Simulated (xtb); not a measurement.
# [BSiH3F3]− (SMILES [BH3-][Si](F)(F)F) at GFN1-xTB

Aim: the vertical singlet–triplet gap of [BSiH3F3]− at GFN1-xTB, from 2 runs. 

The results are computed with xtb 6.7.1.

2 further runs of the same task are left out: 2 set aside as unsound or not needed.

### 1 Starting point

The species is [BSiH3F3]− (8 atoms), meant as a singlet with charge -1. As SMILES, `[BH3-][Si](F)(F)F`. The shape is that of a GFN2-xTB optimisation.

Bond lengths: B1–Si2 1.941 Å, Si2–F3 1.648 Å, Si2–F4 1.648 Å, Si2–F5 1.648 Å, B1–H6 1.218 Å, B1–H7 1.218 Å, B1–H8 1.219 Å. Some angles: B1–Si2–F3 122.4°, B1–Si2–F4 122.3°, B1–Si2–F5 122.5°, F3–Si2–F4 94.0°, F3–Si2–F5 94.0°, F4–Si2–F5 94.0°, Si2–B1–H6 110.9°, Si2–B1–H7 110.8°, Si2–B1–H8 111.0°, H6–B1–H7 108.0°.

### 2 Energy and gradient at GFN1-xTB

struc.xyz

```xyz
8

B     -0.61870000    -0.30892000     0.90454000
Si     0.43631000     0.21902000    -0.63700000
F      2.08128000     0.12157000    -0.65667000
F      0.26111000    -0.49736000    -2.11080000
F      0.40556000     1.74873000    -1.24844000
H     -1.80731000    -0.14179000     0.69538000
H     -0.44470000    -1.48596000     1.16636000
H     -0.31355000     0.34471000     1.88662000
```

Started as:

```
$ xtb struc.xyz --gfn 1 --grad --chrg -1 --json -P 1 > xtb.out
```

The log of the run:

```text
* xtb version 6.7.1
   ID    Z sym.   atoms
    1    5 B      1
    2   14 Si     2
    3    9 F      3-5
    4    1 H      6-8

           -------------------------------------------------
          |                Calculation Setup                |
           -------------------------------------------------

          program call               : xtb struc.xyz --gfn 1 --grad --chrg -1 --json -P 1
          coordinate file            : struc.xyz
          omp threads                :                     1

           -------------------------------------------------
          |                 G F N 1 - x T B                 |
           -------------------------------------------------

      * Hamiltonian:
        H0-scaling (s, p, d)           1.850000    2.250000    2.000000
        zeta-weighting                 0.000000
      * Dispersion:
        s8                             2.400000
        a1                             0.630000
        a2                             5.000000
        s9                             0.000000
      * Repulsion:
        kExp                           1.500000
        rExp                           1.000000
      * Coulomb:
        alpha                          2.000000
        third order                    atomic
        anisotropic                    false
      * Halogen bond correction:
        rad-scale                      1.300000
        damping                        0.440000

          ...................................................
          :                      SETUP                      :
          :.................................................:
          :  # basis functions                  32          :
          :  # atomic orbitals                  31          :
          :  # shells                           17          :
          :  # electrons                        32          :
          :  # halogen bonds                     0          :
          :  max. iterations                   250          :
          :  Hamiltonian                  GFN1-xTB          :
          :  restarted?                      false          :
          :  GBSA solvation                  false          :
          :  PC potential                    false          :
          :  electronic temp.          300.0000000     K    :
          :  accuracy                    1.0000000          :
          :  -> integral cutoff          0.2500000E+02      :
          :  -> integral neglect         0.1000000E-07      :
          :  -> SCF convergence          0.1000000E-05 Eh   :
          :  -> wf. convergence          0.2000000E-04 e    :
          :  Broyden damping             0.4000000          :
          :  net charge                         -1          :
          :  unpaired electrons                  0          :
          ...................................................

 iter      E             dE          RMSdq      gap      omega  full diag
   1    -20.7763200 -0.207763E+02  0.874E+00    7.88       0.0  T
   2    -20.7957707 -0.194508E-01  0.509E+00    7.65       1.0  T
   3    -20.7955711  0.199586E-03  0.396E-01    7.31       1.0  T
   4    -20.7964971 -0.925950E-03  0.183E-01    7.45       1.0  T
   5    -20.7968943 -0.397214E-03  0.706E-02    7.43       1.0  T
   6    -20.7968960 -0.172821E-05  0.175E-02    7.43       2.0  T
   7    -20.7969006 -0.455734E-05  0.397E-03    7.44       8.9  T
   8    -20.7969008 -0.167025E-06  0.244E-04    7.44     144.7  T
   9    -20.7969008 -0.103491E-10  0.693E-05    7.44     509.9  T
  10    -20.7969008 -0.575469E-10  0.823E-07    7.44   42957.3  T

   *** convergence criteria satisfied after 10 iterations ***

         #    Occupation            Energy/Eh            Energy/eV
      -------------------------------------------------------------
         1        2.0000           -0.6130546             -16.6821
       ...           ...                  ...                  ...
        10        2.0000           -0.3248933              -8.8408
        11        2.0000           -0.3035895              -8.2611
        12        2.0000           -0.3018306              -8.2132
        13        2.0000           -0.3018096              -8.2127
        14        2.0000           -0.2317949              -6.3075
        15        2.0000           -0.2317711              -6.3068
        16        2.0000           -0.2213534              -6.0233 (HOMO)
        17                          0.0519289               1.4131 (LUMO)
        18                          0.0520043               1.4151
        19                          0.0917164               2.4957
        20                          0.1749833               4.7615
        21                          0.1750587               4.7636
       ...                                ...                  ...
        31                          1.1972732              32.5795
      -------------------------------------------------------------
                  HL-Gap            0.2732823 Eh            7.4364 eV
             Fermi-level           -0.0847123 Eh           -2.3051 eV

 SCC (total)                   0 d,  0 h,  0 min,  0.008 sec
 SCC setup                      ...        0 min,  0.000 sec (  1.061%)
 Dispersion                     ...        0 min,  0.000 sec (  0.457%)
 classical contributions        ...        0 min,  0.000 sec (  0.100%)
 integral evaluation            ...        0 min,  0.002 sec ( 24.791%)
 iterations                     ...        0 min,  0.003 sec ( 31.339%)
 molecular gradient             ...        0 min,  0.003 sec ( 39.914%)
 printout                       ...        0 min,  0.000 sec (  2.178%)

         :::::::::::::::::::::::::::::::::::::::::::::::::::::
         ::                     SUMMARY                     ::
         :::::::::::::::::::::::::::::::::::::::::::::::::::::
         :: total energy             -20.730743274492 Eh    ::
         :: gradient norm              0.052646279285 Eh/a0 ::
         :: HOMO-LUMO gap              7.436390782552 eV    ::
         ::.................................................::
         :: SCC energy               -20.796900754944 Eh    ::
         :: -> electrostatic           0.171455579941 Eh    ::
         :: repulsion energy           0.068050322645 Eh    ::
         :: dispersion energy         -0.001892842192 Eh    ::
         :: halogen bond corr.         0.000000000000 Eh    ::
         :: add. restraining           0.000000000000 Eh    ::
         :: total charge              -1.000000000000 e     ::
         :::::::::::::::::::::::::::::::::::::::::::::::::::::

           -------------------------------------------------
          |                Property Printout                |
           -------------------------------------------------

    * Orbital Energies and Occupations

         #    Occupation            Energy/Eh            Energy/eV
      -------------------------------------------------------------
         1        2.0000           -0.6130546             -16.6821
       ...           ...                  ...                  ...
         4        2.0000           -0.3740605             -10.1787
         5        2.0000           -0.3494186              -9.5082
         6        2.0000           -0.3407673              -9.2728
         7        2.0000           -0.3407237              -9.2716
         8        2.0000           -0.3332676              -9.0687
         9        2.0000           -0.3249324              -8.8419
        10        2.0000           -0.3248933              -8.8408
        11        2.0000           -0.3035895              -8.2611
        12        2.0000           -0.3018306              -8.2132
        13        2.0000           -0.3018096              -8.2127
        14        2.0000           -0.2317949              -6.3075
        15        2.0000           -0.2317711              -6.3068
        16        2.0000           -0.2213534              -6.0233 (HOMO)
        17                          0.0519289               1.4131 (LUMO)
        18                          0.0520043               1.4151
        19                          0.0917164               2.4957
        20                          0.1749833               4.7615
        21                          0.1750587               4.7636
        22                          0.2027668               5.5176
        23                          0.3188878               8.6774
        24                          0.3190582               8.6820
        25                          0.3524035               9.5894
        26                          0.5301363              14.4257
        27                          0.5668865              15.4258
       ...                                ...                  ...
        31                          1.1972732              32.5795
      -------------------------------------------------------------
                  HL-Gap            0.2732823 Eh            7.4364 eV
             Fermi-level           -0.0847123 Eh           -2.3051 eV

  Mulliken/CM5 charges         n(s)   n(p)   n(d)
     1     -0.13947 -0.44961   0.843  2.297  0.000
     2      0.49105  0.44292   1.117  1.384  1.009
     3     -0.31926 -0.29871   1.781  5.539  0.000
     4     -0.31925 -0.29870   1.781  5.539  0.000
     5     -0.31913 -0.29856   1.781  5.539  0.000
     6     -0.13129 -0.03242   1.131  0.000  0.000
     7     -0.13117 -0.03226   1.131  0.000  0.000
     8     -0.13148 -0.03265   1.131  0.000  0.000

Wiberg/Mayer (AO) data.
largest (>0.10) Wiberg bond orders for each atom

 ---------------------------------------------------------------------------
     #   Z sym  total        # sym  WBO       # sym  WBO       # sym  WBO
 ---------------------------------------------------------------------------
     1   5      3.810 --     2      1.078     8      0.890     6      0.890
                             7      0.890
     2  14      4.634 --     5      1.103     4      1.103     3      1.103
                             1      1.078
     3   9      1.172 --     2      1.103
     4   9      1.172 --     2      1.103
     5   9      1.173 --     2      1.103
     6   1      0.985 --     1      0.890
     7   1      0.985 --     1      0.890
     8   1      0.985 --     1      0.890
 ---------------------------------------------------------------------------

Topologies differ in total number of bonds
Writing topology from bond orders to xtbtopo.mol

 dipole moment from electron density (au)
     X       Y       Z
  -0.3799  -0.1883   0.5551  total (Debye):    1.776

           -------------------------------------------------
          | TOTAL ENERGY              -20.730743274492 Eh   |
          | GRADIENT NORM               0.052646279285 Eh/α |
          | HOMO-LUMO GAP               7.436390782552 eV   |
           -------------------------------------------------

------------------------------------------------------------------------
------------------------------------------------------------------------
 total:
 * wall-time:     0 d,  0 h,  0 min,  0.016 sec
 *  cpu-time:     0 d,  0 h,  0 min,  0.016 sec
 * ratio c/w:     0.990 speedup
 SCF:
 * wall-time:     0 d,  0 h,  0 min,  0.008 sec
 *  cpu-time:     0 d,  0 h,  0 min,  0.008 sec
 * ratio c/w:     0.998 speedup
```

Standard error:

```text
normal termination of xtb
```

Wall time 0.03 s (1 thread of Arm Neoverse N1, shared host).

(Part 1 of 2 ends here.)
